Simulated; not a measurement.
# As (diamond type): how the settings move a single-point run

Question: which choices in the input matter for As (diamond type)?

Method: reference: DFT, LDA, all-electron PAW with datasets made for the crystal, scalar-relativistic.

2 further runs of the same task are left out: 2 that didn't finish. Runs told in other sessions of the task aren't counted.

**1. The starting structure**

The structure is cubic, space group Fd-3m (No. 227). Conventional cell: a = 5.959 Å, b = 5.959 Å, c = 5.959 Å, α = 90.00°, β = 90.00°, γ = 90.00°. As (site symmetry -43m) is surrounded by 4 As at 2.58 Å.

Structure file:

```
As
1.0
     0.00000    2.97962    2.97962
     2.97962    0.00000    2.97962
     2.97962    2.97962    0.00000
As
2
Direct
  0.87500 0.87500 0.87500
  0.12500 0.12500 0.12500
```

**2. Reference**

The input, input.yaml:

```yaml
crystal:
  lattice:
    - [0.0, 2.9796189699, 2.9796189699]
    - [2.9796189699, 0.0, 2.9796189699]
    - [2.9796189699, 2.9796189699, 0.0]
  atoms:
    - { symbol: As, position: [-0.125, -0.125, -0.125] }
    - { symbol: As, position: [0.125, 0.125, 0.125] }
kpoints:
  mp_grid: { grid: [13, 13, 13] }
scf:
  occupations: { method: fermi_dirac, width: 0.05 }
hamiltonian:
  xc: lda
  pseudopotentials: { kind: all_electron, datasets: crystal }
output:
  forces: true
  stress: true
  eigenvalues: true
```

Run with:

```bash
$ dft run input.yaml --threads 1 --pin off --max-ram 2048MiB --backend cpu --events-out ev --progress --plain --runs-dir out
```

The main lines of its log:

```text
[...]
Basis set: ecut = 160 eV, 259 PW (Γ)
[...]
k-points: 84 of 2197
[...]
SCF iter   1: F=—  HF=-122882.442783 eV  |F-HF|=—  |Δ(HF+E_count)|=         —  Δρ=1.80e-2  dr2=1.83e-1  ethr=1.93e-3  ⟨swp⟩=3.7  Hψ=4824  notcnv=0
preconditioner: auto → none  [metal: Δε(μ)=0.128 eV  Ē_g=9.795 eV  σ=0.050 eV  W_gap=0.46  n_scr=8 (ndim 8)  ℏωp=16.1 eV  f_vac=0.000  D(μ)=0.37/eV (n_scr^D=0)  sad-step TF]
SCF iter   2: F=—  HF=-122882.393385 eV  |F-HF|=—  |Δ(HF+E_count)|=   4.94e-2  Δρ=1.07e-2  dr2=7.22e-2  ethr=1.83e-3  ⟨swp⟩=2.1  Hψ=1515  notcnv=0  defer=1
[...]
SCF iter   5: F=—  HF=-122882.364679 eV  |F-HF|=—  |Δ(HF+E_count)|=   3.99e-6  Δρ=3.75e-5  dr2=5.09e-7  ethr=1.74e-7  ⟨swp⟩=2.1  Hψ=1218  notcnv=0
SCF iter   6: F=-122882.364678 eV  HF=-122882.364678 eV  |F-HF|=2.36e-8  |Δ(HF+E_count)|=   2.85e-7  Δρ=7.93e-6  dr2=2.66e-8  ethr=5.09e-9  ⟨swp⟩=3.0  Hψ=1549  notcnv=0
[...]
SCF converged after 6 iterations
Free energy (F): -122882.364669 eV
[...]
E sigma→0 (E₀):  -122882.363024 eV
[...]
Fermi energy:    8.106367 eV
[...]
  P = ⅓ Tr σ = 0.0397 GPa (0.397 kbar)
[...]
```

Wall time 5.4 s (1 thread of Arm Neoverse V1, shared host); peak memory 0.34 GiB.

**3. Changing settings: mixing.algorithm anderson, mixing.beta 0.1, xc pbe**

input.yaml: that of step 2 with these lines changed.

```diff
@@ -12,4 +12,5 @@
   occupations: { method: fermi_dirac, width: 0.05 }
+  mixing: { algorithm: anderson, beta: 0.1 }
 hamiltonian:
-  xc: lda
+  xc: pbe
   pseudopotentials: { kind: all_electron, datasets: crystal }
```

Run with:

```bash
$ dft run input.yaml --threads 1 --pin off --max-ram 2048MiB --backend cpu --events-out ev --progress --plain --runs-dir out
```

Standard output, shortened:

```text
[...]
Pseudopotentials: kind: all_electron
Pseudopotential: As, paw, valence charge 15, recommended cutoff 160 eV (normal), Koelling and Harmon's equation, gaussian nucleus
Functional definition: PBE
[...]
Crystal: 2 atoms, lattice volume = 52.907 Å³
Basis set: ecut = 160 eV, 259 PW (Γ), exchange–correlation on 40×40×40 points (8 copies of the dense FFT grid, shifted against one another)
Bands: 9, of which v1, the nominal top of the filled ones, is band 5 counted from 1 (4 counted from 0)
Symmetry: 48 space group operations
Space group: Fd-3m (ITA 227), of the structure as read, at distance tolerance 3.8e-5 Å
k-points: 84 of 2197
[...]
SCF iter   1: F=—  HF=-123047.210569 eV  |F-HF|=—  |Δ(HF+E_count)|=         —  Δρ=1.79e-2  dr2=1.64e-1  ethr=1.76e-3  ⟨swp⟩=3.7  Hψ=4918  notcnv=0
[...]
SCF iter  12: F=-123047.182924 eV  HF=-123047.182924 eV  |F-HF|=4.80e-10  |Δ(HF+E_count)|=   2.65e-8  Δρ=1.66e-6  dr2=1.47e-9  ethr=7.68e-10  ⟨swp⟩=2.7  Hψ=1266  notcnv=0
[...]
SCF converged after 12 iterations
Stability not checked: this state was not tested for a lower state beside it, because the mixer in use, unlike msr1, does not test its closes by its own steps (another_mixer; see scf.mixing.algorithm and scf.lower_state_search)
Free energy (F): -123047.182917 eV
[...]
E sigma→0 (E₀):  -123047.181269 eV
Entropy (-TS):   -0.003295 eV (-1.647 meV/atom)
Past the cutoff: the bands carry plane waves up to 1.75 times it, of which those up to 1.5 times it add -0.000298 eV an atom, each by itself; the spheres take 0.000093 eV an atom off the energy for waves past 1.75 times it
By the cutoff:   a pressure is off by up to 0.005 GPa (1.2 times the spheres' own share and the shells' term, over an atom's volume, and 0.004 GPa: a bound that held against runs at twice the plane waves)
Past the cutoffs: a stress includes 0.0009 GPa for waves and charges beyond them, in addition to the slope of what the spheres take
In the spheres:  the bands' charges fall short by 1.4e-7 e at most (sound up to 1e-3), those of shells solved beside the bands by 9.9e-8 e (sound up to 5e-4)
Fermi energy:    8.454080 eV
[...]
  The terms above E_closure are by the made datasets' own strengths, without shells solved beside the bands.
--- Forces (eV/Å), atoms counted from 1 ---
  atom   1  As     0.00000000    -0.00000000     0.00000000
  atom   2  As     0.00000000    -0.00000000    -0.00000000
[...]
--- Stress (GPa, compression-positive) ---
        3.947305       0.000000       0.000000
       -0.000000       3.947305       0.000000
        0.000000       0.000000       3.947305
  P = ⅓ Tr σ = 3.9473 GPa (39.473 kbar)
  It holds what live shells' own plane waves past their cutoff add
--- Band table (eV; the first three rows and the last of 84) ---
  k-point 0: bands = ["-5.7748", "2.8059", "6.1716", "6.1716", "6.1716", "9.0135", "9.0135"]
[...]
```

Wall time 6.8 s (1 thread of Arm Neoverse V1, shared host); peak memory 0.35 GiB.

A change of functional puts the total energy on another scale; the pressure goes from 0.0 to 3.9 GPa. At this fixed cell a higher pressure means that this functional prefers a larger volume than the reference.

**4. Changing settings: starting moments, spin_polarized true**

input.yaml: that of step 2 with these lines changed.

```diff
@@ -6,4 +6,4 @@
   atoms:
-    - { symbol: As, position: [-0.125, -0.125, -0.125] }
-    - { symbol: As, position: [0.125, 0.125, 0.125] }
+    - { symbol: As, position: [-0.125, -0.125, -0.125], spin: 0.2 }
+    - { symbol: As, position: [0.125, 0.125, 0.125], spin: 0.2 }
 kpoints:
@@ -19 +19,3 @@
   eigenvalues: true
+magnetization:
+  spin_polarized: true
```

Run with:

```bash
$ dft run input.yaml --threads 1 --pin off --max-ram 2048MiB --backend cpu --events-out ev --progress --plain --runs-dir out
```

Standard output, shortened:

```text
[...]
[... 1 set-up line as earlier in the session ...]
Pseudopotential: As, paw, valence charge 15, recommended cutoff 320 eV (normal), Koelling and Harmon's equation, gaussian nucleus
Functional definition: SPW92
[...]
a search for the magnetic state begins, with frozen cores and fixed partial waves. It gives no result and prints no iterations
the search for the magnetic state of this step took 12 SCF iterations with frozen cores. It stayed in its first state, in which the spheres begin
Crystal: 2 atoms, lattice volume = 52.907 Å³
Basis set: ecut = 320 eV, 701 PW (Γ)
Bands: 20, of which v1, the nominal top of the filled ones, is band 15 counted from 1 (14 counted from 0)
[... 2 set-up lines as earlier in the session ...]
Magnetic group: BNS 227.128 (UNI 1630), of the structure as read, at distance tolerance 3.8e-5 Å
k-points: 84 of 2197
[...]
Starting moments: Σ|m| = 0.4 μB on 2 of 2 sites; this step starts from the density that it was given
[...]
WARN: the starting moments were not kept: the SCF closed with an absolute magnetisation of 2.3e-9 μB, where they sum to 0.4 μB in size (2 sites). That is at most 0.1 of that sum. Measured as dr2_m measures the in/out step, that magnetisation stands 2.4e-18 eV from none, at or under the [...]
By the cutoff:   a pressure is off by up to 0.006 GPa (1.2 times the spheres' own share and the shells' term, over an atom's volume, and 0.004 GPa: a bound that held against runs at twice the plane waves)
Past the cutoffs: a stress includes 0.0023 GPa for waves and charges beyond them, in addition to the slope of what the spheres take
In the spheres:  the bands' charges fall short by 4.3e-7 e at most (sound up to 1e-3)
Fermi energy:    8.106421 eV
[...]
  The terms above E_closure are by the made datasets' own strengths, without shells solved beside the bands.
--- Forces (eV/Å), atoms counted from 1 ---
  atom   1  As    -0.00000000     0.00000000     0.00000000
  atom   2  As    -0.00000000    -0.00000000    -0.00000000
[...]
--- Stress (GPa, compression-positive) ---
        0.039738      -0.000000      -0.000000
       -0.000000       0.039738       0.000000
       -0.000000       0.000000       0.039738
  P = ⅓ Tr σ = 0.0397 GPa (0.397 kbar)
--- Band table (eV; the first three rows and the last of 168) ---
  k-point 0 ↑: bands = ["-28.0936", "-28.0936", "-28.0936", "-28.0765", "-28.0765", "-28.0169", "-28.0169", "-28.0123", "-28.0123", "-28.0123", "-6.1058", "2.3618", "5.8918", "5.8918", "5.8918", "8.7006", "8.7006", "8.7006"]
[...]
```

It took 40 s on 1 thread of Arm Neoverse V1, shared host; peak memory 0.61 GiB.

With the changed spin polarisation the energy stays within 0.5 meV/atom: no moment survives, so both runs end on the same non-magnetic state.

**5. Side by side**

| run | ending | energy change | pressure (GPa) | gap (eV) | force (eV/Å) | cycles | time |
| --- | --- | --- | --- | --- | --- | --- | --- |
| reference | converged | 0 | 0.0 | 0.00 | 0.00 | 6 | 5.4 s |
| 1: mixing.algorithm anderson, mixing.beta 0.1, xc pbe | converged | not comparable | 3.9 | 0.00 | 0.00 | 12 | 6.8 s |
| 2: starting moments, spin_polarized true | converged | 0.0 meV/atom | 0.0 | 0.00 | 0.00 | 7 | 40 s |

Residual by cycle in the longest SCF loop of each run; runs are numbered as in the table. The quantity is the density residual dr2, in eV.

| cycle | reference | run 1 | run 2 |
| --- | --- | --- | --- |
| 1 | 0.183 | 0.164 | 0.0189 |
| 2 | 0.0722 | 0.128 | 0.0102 |
| 3 | 3.6e-4 | 0.00357 | 1.4e-4 |
| 4 | 1.7e-5 | 0.00269 | 2.2e-5 |
| 5 | 5.1e-7 | 2.3e-5 | 1.4e-6 |
| 6 | 2.7e-8 | 6.6e-5 | 3.1e-8 |
| 7 | - | 2.5e-5 | 2.2e-10 |
| 8 | - | 4.7e-6 | - |
| 9 | - | 2.8e-6 | - |
| 10 | - | 8.1e-8 | - |
| 11 | - | 7.7e-8 | - |
| 12 | - | 1.5e-9 | - |

What this shows: «starting moments, spin_polarized true» leaves the energy as it was. The pressure spans 0.0 to 3.9 GPa over the reference and the converged variants. Of the variants the dearest is «starting moments, spin_polarized true» (40 s), the cheapest «mixing.algorithm anderson, mixing.beta 0.1, xc pbe» (6.8 s), on a shared host.
